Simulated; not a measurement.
# VCdH4: a trial structure relaxed, part 3 of 3

Where does this trial cell of VCdH4 go when cell and atoms are let free?

DFT PBE, scalar-relativistic, plane waves, PAW. Earlier steps stand in the parts before.

### Step 5. Final relaxation

The end of the coarse run is made exact in the group found at a tolerance of 0.06 Å and reduced to its primitive cell.

File input.yaml:

```yaml
crystal:
  lattice:
    - [3.2293333327, 0.0, 0.0]
    - [0.0, 3.2293333327, 0.0]
    - [0.0, 0.0, 4.8257836298]
  atoms:
    - { symbol: V, position: [0.0, 0.0, 0.0], spin: 1.39 }
    - { symbol: Cd, position: [0.5, 0.5, 0.5] }
    - { symbol: H, position: [0.5, 0.0, 0.1950043974] }
    - { symbol: H, position: [0.0, 0.5, 0.8049956026] }
    - { symbol: H, position: [0.5, 0.0, 0.8049956026] }
    - { symbol: H, position: [0.0, 0.5, 0.1950043974] }
basis:
  ecutwfc: 420
kpoints:
  mp_grid: { grid: [12, 12, 8] }
hamiltonian:
  xc: pbe
scf:
  occupations: { method: gaussian, width: 0.1 }
output:
  forces: true
  stress: true
  eigenvalues: true
  populations: true
magnetization:
  spin_polarized: true
relax:
  adjacent_minimum: "off"
  f_tol: 0.01
  max_steps: 80
  cell: { stress_tol: 0.05 }
```

Command:

```bash
$ dft run input.yaml --threads 1 --pin off --max-ram 2560MiB --backend cpu --events-out ev --progress --plain --runs-dir out
```

Standard output:

```text
Warning: RAYON_NUM_THREADS=1 ignored (pool sized by the plan → 1); use --threads N
Engine: dft, x86_64-unknown-linux-gnu
Pseudopotentials: kind: paw
Pseudopotential: V, paw, valence charge 13, recommended cutoff 420 eV (normal), V.paw
Pseudopotential: Cd, paw, valence charge 20, recommended cutoff 420 eV (normal), Cd.paw
Pseudopotential: H, paw, valence charge 1, recommended cutoff 420 eV (normal), H.paw
Functional definition: PBE
  parameter kappa = 0.804
  parameter beta = 0.06672455060314922
  exchange = pbe_x(kappa = kappa, mu = beta*pi^2/3)
  correlation = pbe_c(beta = beta)
Crystal: 6 atoms, lattice volume = 50.326 Å³
Basis set: ecut = 420 eV, 985 PW (Γ), exchange–correlation on 48×48×72 points (8 copies of the dense FFT grid, shifted against one another)
Bands: 26, of which v1, the nominal top of the filled ones, is band 19 counted from 1 (18 counted from 0)
Symmetry: 16 space group operations
Space group: P4/mmm (ITA 123), of the structure as read, at distance tolerance 3.7e-5 Å
Magnetic group: BNS 123.339 (UNI 999), of the structure as read, at distance tolerance 3.7e-5 Å
k-points: 140 of 1152
Non-local potential: V, projectors of the file, l = 0: 3, l = 1: 2, l = 2: 3, l = 3: 1
Non-local potential: Cd, projectors of the file, l = 0: 3, l = 1: 2, l = 2: 2, l = 3: 1
Non-local potential: H, projectors of the file, l = 0: 2, l = 1: 1
PAW form: soft (Blöchl's): semilocal exchange-correlation on the pseudo side does not see the compensation charge
PAW one-centre angular grid: V, 590 points (default); XC on 64 Gauss nodes
PAW one-centre angular grid: Cd, 590 points (default); XC on 64 Gauss nodes
PAW one-centre angular grid: H, 110 points (default); XC on 64 Gauss nodes
Initial density: superposition of atomic densities (chi_scale 0.1, normalization cell, long waves kept (reshape's long-wave potential 0.12 eV rms))
Starting moments: Σ|m| = 1.39 μB on 1 of 6 sites
Initial wavefunctions: pseudopotential atomic-orbital guess
Functional: x = pbe(κ = 0.804, μ = 0.2195149727645171), c = pbe(β = 0.06672455060314922)
SCF iter   1: F=—  HF=-11231.721613 eV  |F-HF|=—  |Δ(HF+E_count)|=         —  Δρ=5.50e-2 (↑5.45e-2 ↓5.50e-2)  dr2=1.09e1  dr2_m=4.51e-2  M=1.329 μB ∫|m|=1.457 μB  β_m=0.30  ethr=3.10e-3  ⟨swp⟩=4.2  Hψ=25760  notcnv=0
Mixer restart at iter 1: flushing history
preconditioner: auto → Kerker (q_TF=auto, 2.592 Å⁻¹)  [metal: Δε(μ)=0.018 eV  Ē_g=9.072 eV  σ=0.100 eV  W_gap=0.10  n_scr=14 (ndim 8)  ℏωp=24.0 eV  f_vac=0.000  D(μ)=2.19/eV (n_scr^D=20)]
spin=Collinear: Kerker preconditioning applied to the charge; magnetization (m = ρ↑ − ρ↓) channel mixes plain (no charge-response kernel on spin).
SCF iter   2: F=—  HF=-11230.627338 eV  |F-HF|=—  |Δ(HF+E_count)|=    1.09e0  Δρ=3.83e-2 (↑3.83e-2 ↓3.72e-2)  dr2=6.66e0  dr2_m=3.14e-2  M=1.377 μB ∫|m|=1.521 μB  β_m=0.65  ethr=3.10e-3  ⟨swp⟩=2.0  Hψ=12715  notcnv=0  defer=592
SCF iter   3: F=—  HF=-11229.274072 eV  |F-HF|=—  |Δ(HF+E_count)|=    1.35e0  Δρ=1.32e-2 (↑1.32e-2 ↓1.13e-2)  dr2=1.16e0  dr2_m=5.93e-3  M=1.519 μB ∫|m|=1.712 μB  β_m=0.75  ethr=3.10e-3  ⟨swp⟩=2.8  Hψ=13788  notcnv=0  defer=581
SCF iter   4: F=—  HF=-11228.826295 eV  |F-HF|=—  |Δ(HF+E_count)|=   4.48e-1  Δρ=6.89e-3 (↑6.44e-3 ↓6.89e-3)  dr2=6.85e-2  dr2_m=1.34e-3  M=1.599 μB ∫|m|=1.837 μB  β_m=0.87  ethr=3.10e-3  ⟨swp⟩=2.2  Hψ=11380  notcnv=0  defer=556
SCF iter   5: F=—  HF=-11228.957381 eV  |F-HF|=—  |Δ(HF+E_count)|=         —  Δρ=3.75e-3 (↑1.80e-3 ↓3.75e-3)  dr2=1.59e-2  dr2_m=1.37e-3  M=1.622 μB ∫|m|=1.880 μB  β_m=0.87  ethr=1.85e-4  ⟨swp⟩=2.0  Hψ=14838  notcnv=0  defer=549
Mixer restart at iter 5: flushing history
SCF iter   6: F=—  HF=-11228.957150 eV  |F-HF|=—  |Δ(HF+E_count)|=   2.31e-4  Δρ=2.00e-3 (↑2.00e-3 ↓1.62e-3)  dr2=2.14e-3  dr2_m=1.04e-3  M=1.645 μB ∫|m|=1.910 μB  β_m=0.94  ethr=4.30e-5  ⟨swp⟩=2.5  Hψ=10545  notcnv=0  defer=549
SCF iter   7: F=—  HF=-11228.957008 eV  |F-HF|=—  |Δ(HF+E_count)|=   1.42e-4  Δρ=6.11e-4 (↑6.11e-4 ↓5.27e-4)  dr2=6.50e-4  dr2_m=6.82e-5  M=1.657 μB ∫|m|=1.925 μB  β_m=0.97  ethr=5.79e-6  ⟨swp⟩=2.0  Hψ=12328  notcnv=0  defer=549
SCF iter   8: F=—  HF=-11228.956988 eV  |F-HF|=—  |Δ(HF+E_count)|=   1.96e-5  Δρ=5.91e-4 (↑5.91e-4 ↓2.37e-4)  dr2=3.56e-4  dr2_m=4.71e-5  M=1.667 μB ∫|m|=1.938 μB  β_m=0.98  ethr=1.76e-6  ⟨swp⟩=2.2  Hψ=11162  notcnv=0  defer=549
SCF iter   9: F=—  HF=-11228.956899 eV  |F-HF|=—  |Δ(HF+E_count)|=   8.94e-5  Δρ=7.23e-4 (↑7.23e-4 ↓1.49e-4)  dr2=2.40e-4  dr2_m=6.69e-5  M=1.663 μB ∫|m|=1.933 μB  β_m=0.99  ethr=9.62e-7  ⟨swp⟩=2.0  Hψ=11798  notcnv=0  defer=549
SCF iter  10: F=—  HF=-11228.956922 eV  |F-HF|=—  |Δ(HF+E_count)|=   2.30e-5  Δρ=1.97e-4 (↑1.97e-4 ↓1.24e-4)  dr2=3.79e-5  dr2_m=1.95e-6  M=1.665 μB ∫|m|=1.936 μB  β_m=0.98  ethr=6.50e-7  ⟨swp⟩=2.7  Hψ=11103  notcnv=0  defer=549
SCF iter  11: F=—  HF=-11228.956919 eV  |F-HF|=—  |Δ(HF+E_count)|=   2.14e-6  Δρ=9.23e-5 (↑9.23e-5 ↓2.86e-5)  dr2=5.62e-6  dr2_m=7.73e-7  M=1.665 μB ∫|m|=1.936 μB  β_m=0.99  ethr=1.02e-7  ⟨swp⟩=2.3  Hψ=11022  notcnv=0  defer=549
SCF iter  12: F=—  HF=-11228.956919 eV  |F-HF|=—  |Δ(HF+E_count)|=   6.01e-7  Δρ=1.28e-5 (↑1.28e-5 ↓9.00e-6)  dr2=8.10e-8  dr2_m=4.17e-8  M=1.665 μB ∫|m|=1.936 μB  β_m=0.99  ethr=1.52e-8  ⟨swp⟩=2.0  Hψ=11077  notcnv=0  defer=549
iter 13 did not close the SCF: its close was put off until two iterations running show no level that it waits for move by more than its bar (scf_convergence_deferred on its scf_iter line)
SCF iter  13: F=-11228.956919 eV  HF=-11228.956919 eV  |F-HF|=3.37e-9  |Δ(HF+E_count)|=   2.67e-8  Δρ=1.77e-6 (↑1.77e-6 ↓9.39e-7)  dr2=4.36e-9  dr2_m=2.65e-10  M=1.665 μB ∫|m|=1.936 μB  β_m=0.99  ethr=2.19e-10  ⟨swp⟩=7.5  Hψ=30386  notcnv=0
iter 14 did not close the SCF: its close was put off until two iterations running show no level that it waits for move by more than its bar (scf_convergence_deferred on its scf_iter line)
SCF iter  14: F=-11228.956919 eV  HF=-11228.956919 eV  |F-HF|=5.91e-10  |Δ(HF+E_count)|=  5.98e-10  Δρ=5.89e-7 (↑5.89e-7 ↓4.47e-7)  dr2=7.81e-10  dr2_m=1.76e-11  M=1.665 μB ∫|m|=1.936 μB  β_m=0.99  ethr=1.18e-11  ⟨swp⟩=1.0  Hψ=15811  notcnv=0
SCF iter  15: F=-11228.956919 eV  HF=-11228.956919 eV  |F-HF|=2.00e-11  |Δ(HF+E_count)|=  4.00e-11  Δρ=1.14e-7 (↑6.98e-8 ↓1.14e-7)  dr2=2.84e-11  dr2_m=4.51e-13  M=1.665 μB ∫|m|=1.936 μB  ethr=2.11e-12  ⟨swp⟩=1.0  Hψ=15892  notcnv=0
SCF 1 converged in 15 iterations: F = -11228.956919 eV  dr2 = 2.84e-11
relax step   1: F+E_penalty+E_count = -11228.95691887 eV  Δ(F+E_penalty+E_count) = +0.000e0 eV  max|allowed force component| = 6.196e-3 eV/Å  Δτ_max = 0.0000 Å  P = -0.390 GPa  Ω = 50.326 Å³  (15 SCF iters, dr2 threshold 1.00e-7 eV, accepted)
[... 16 lines left out ...]
relax step   2: F+E_penalty+E_count = -11228.95773088 eV  Δ(F+E_penalty+E_count) = -8.120e-4 eV  max|allowed force component| = 1.066e-2 eV/Å  Δτ_max = 0.0062 Å  P = +0.320 GPa  Ω = 49.882 Å³  energy of the carried Pulay correction = +6.013e-4 eV  (8 SCF iters, dr2 threshold 6.00e-7 eV, accepted)
[... 12 lines left out ...]
relax step   3: F+E_penalty+E_count = -11228.95771491 eV  Δ(F+E_penalty+E_count) = +1.597e-5 eV  max|allowed force component| = 3.033e-3 eV/Å  Δτ_max = 0.0035 Å  P = +0.009 GPa  Ω = 50.075 Å³  energy of the carried Pulay correction = +3.339e-4 eV  (8 SCF iters, dr2 threshold 2.90e-7 eV, accepted)
[... 11 lines left out ...]
relax step   4: F+E_penalty+E_count = -11228.95739061 eV  Δ(F+E_penalty+E_count) = +3.243e-4 eV  max|allowed force component| = 2.924e-3 eV/Å  Δτ_max = 0.0000 Å  P = +0.007 GPa  Ω = 50.075 Å³  stress off target by 2.52e-2 GPa  SCF on the basis re-selected at this cell (its energy is not comparable with the rows above)  (7 SCF iters)
basis re-selected at this cell: Δ(F+E_penalty+E_count) = +3.243e-4 eV, ΔP = -0.002 GPa vs the last step (what re-selecting the basis moved, of the pressure what is left beyond the Pulay correction that the steps carried, after the strain that the cell walked since its last selection, with what the two solves' SCF thresholds leave and, on support functions, any second-order correction that the steps lacked; it is no measure of the basis error at this ecutwfc). This SCF's stress stands 2.52e-2 GPa from its target on what of the cell is left free (relax.cell.stress_tol is 5.00e-2 GPa) and its largest allowed force component is 2.92e-3 eV/Å (relax.f_tol is 1.00e-2 eV/Å): within both
SCF converged after 7 iterations
Magnetization: 1.6597 μB (19.3299 up, 17.6701 down)
Absolute magnetization: 1.9303 μB (∫|ρ↑−ρ↓|, with the PAW one-centre terms)
Spin contamination: 0.0521 ħ² per cell (⟨S²⟩ above its minimum at these occupations)
Per-site moments (μB) at R_I (Å): [(1.1804201550866251, 0.7704795014470959), (-0.007854035601174827, 0.8984848206447398), (-0.010344759059158243, 0.770479501447096), (-0.010344759059158243, 0.7704795014470959), (-0.010344759059157983, 0.7704795014470959), (-0.010344759059158317, 0.770479501447096)]
Free energy (F): -11228.957391 eV
Harris-Foulkes:  -11228.957391 eV  (|F-HF|=3.09e-11)
Internal energy: -11228.947646 eV  (E = F + TS)
E sigma→0 (E₀):  -11228.952518 eV
Entropy (-TS):   -0.009745 eV (-1.624 meV/atom)
Fermi energy:    11.855196 eV
--- Per-component energies (eV) ---
  E_band       = -655.880210
  E_kinetic    = 895.880516
  E_local      = -4448.881235  (includes V_loc(G=0)·N_el)
  E_nonlocal   = -3.509303
  E_hartree    = 2038.877084
  E_xc         = -342.956263
  E_vxc        = -433.395101  (∫ρ·V_xc dr)
  E_paw        = -5200.304141  (= ΣΔE_a)
  E_vpaw       = -743.724768  (= ΣTr[D̂ρ^β])
  E_aug_tail   = -0.004355  (compensation charges beyond the density's cutoff)
  E_ewald      = -4168.049949
  E_smearing   = -0.009745  (= −TS)
  E_closure    = -0.000000  (closes the sum)
  Σ components = -11228.957391   (vs F -11228.957391, Δ=0.00e0)
--- Forces (eV/Å), atoms counted from 1 ---
  atom   1  V     -0.00000000     0.00000000     0.00000000
  atom   2  Cd    -0.00000000     0.00000000     0.00000000
  atom   3  H     -0.00000000    -0.00000000     0.00292388
  atom   4  H      0.00000000     0.00000000    -0.00292388
  atom   5  H      0.00000000     0.00000000    -0.00292388
  atom   6  H     -0.00000000     0.00000000     0.00292388
  max |Σ_I F_I| component: 4.34e-19 eV/Å
--- Stress (GPa, compression-positive) ---
       -0.002136      -0.000000      -0.000000
       -0.000000      -0.002136       0.000000
       -0.000000       0.000000       0.025162
  P = ⅓ Tr σ = 0.0070 GPa (0.070 kbar)
--- Band table (eV; the first three rows and the last of 280) ---
  k-point 0 ↑: bands = ["-91.6481", "-53.0488", "-52.7378", "-52.7378", "-52.6732", "-26.9218", "-26.8942", "-26.8942", "0.7705", "1.5960", "2.1378", "2.5138", "2.5138", "2.6703", "5.7517", "6.9832", "8.9435", "11.6761", "11.6761", "11.9910", "12.6059", "13.4307", "16.8227", "17.3808", "17.3808", "22.5513"]
[... 3 lines left out ...]
--- Relaxed structure (3 steps of the walk, 3 accepted, 1 SCFs on fresh bases) ---
  F+E_penalty+E_count = -11228.95739061 eV   max|allowed force component| = 2.924e-3 eV/Å   (the final SCF, on the basis selected at the relaxed cell)
  cell:  # Å, volume = 50.0750 Å³
    - [3.2292113386438333, 2.1057113682755074e-34, -3.63235211027525e-34]
    - [2.9479959155857104e-34, 3.2292113386438333, 1.3950337814825235e-34]
    - [-6.057376190739161e-34, 2.0846814162933476e-34, 4.802065856793202]
  atoms:
    - { symbol: V, position: [6.860285983539087e-35, 3.028523844165823e-36, 2.995581666199259e-20] }
    - { symbol: Cd, position: [0.5, 0.5, 0.5] }
    - { symbol: H, position: [0.5, 3.4944505894221067e-36, 0.19555337799250838] }
    - { symbol: H, position: [6.886494362959752e-35, 0.5, 0.8044466220074917] }
    - { symbol: H, position: [0.5, 3.494450589422104e-36, 0.8044466220074917] }
    - { symbol: H, position: [1.6681148160894134e-35, 0.5, 0.19555337799250838] }
--- Löwdin populations: 6 sites ---
  site symbol       q [e]    m [muB]
     0      V     12.5860     1.8604
     1     Cd     18.7214    -0.0477
     2      H      1.3469    -0.0387
     3      H      1.3469    -0.0387
     4      H      1.3469    -0.0387
     5      H      1.3469    -0.0387
  spilling = 0.008248 (of n_electrons = 37.000000)
```

Wall time 84 s (1 thread of Intel Xeon at 2.70GHz, shared host); peak memory 0.6 GiB.

The steps of the relaxation:

```
step  energy from step 1 (eV/cell)  largest force component (eV/Å)  pressure (GPa)  volume (Å³)
   1                        0.0000                          0.0062           -0.39        50.33
   2                       -0.0008                          0.0107            0.32        49.88
   3                       -0.0008                          0.0030            0.01        50.08
   4                       -0.0005                          0.0029            0.01        50.08
```

Step 1 is the start. Step 4 repeats the geometry before it on a plane-wave basis chosen anew for that cell, so its energy need not be comparable with the rows above.

|  | before | after | change |
| --- | --- | --- | --- |
| a (Å) | 3.229 | 3.229 | 0.0 % |
| b (Å) | 3.229 | 3.229 | 0.0 % |
| c (Å) | 4.826 | 4.802 | -0.5 % |
| volume (Å³/atom) | 8.39 | 8.35 | -0.5 % |
| shortest distance (Å) | 1.869 | 1.868 | -0.1 % |
| space group (0.01 Å) | P4/mmm | P4/mmm | same |

Forces and stress were held to the start's 16 operations: a distortion of lower symmetry was not tested.

Per atom:

```tsv
atom	moment in the atom's sphere (μB)	Löwdin electrons
V1	1.18	12.59
Cd2	-0.01	18.72
H3	-0.01	1.35
H4	-0.01	1.35
H5	-0.01	1.35
H6	-0.01	1.35
```

The Löwdin counts miss 0.30 of the 37 electrons, which the atomic orbitals do not span, so they are no charges.

### Step 6. Results

This closing draws on all 3 parts. Changes of volume or cell count from the first structure of part 1.

```
                                                              quantity                                                                      value
                                symmetry at the end (tolerance 0.05 Å)                                               space group P4/mmm (No. 123)
                                                     conventional cell  a = 3.229 Å, b = 3.229 Å, c = 4.802 Å, α = 90.00°, β = 90.00°, γ = 90.00°
                                                                volume                                                               8.35 Å³/atom
energy over the elements (uncorrected; H, N, O, F and Cl as molecules)                                                              +0.23 eV/atom
                                                       gap on the mesh                                                               none (metal)
                                                          total moment                                                               1.66 μB/cell
```

The space group P4/mmm (No. 123) is kept, and the volume per atom shrinks by 37.0 % from the first guess. The formation energy is positive, so the separate elements lie lower. No finished test with a distortion of lower symmetry is shown, so the end may be a saddle point. Other magnetic orders were not searched.
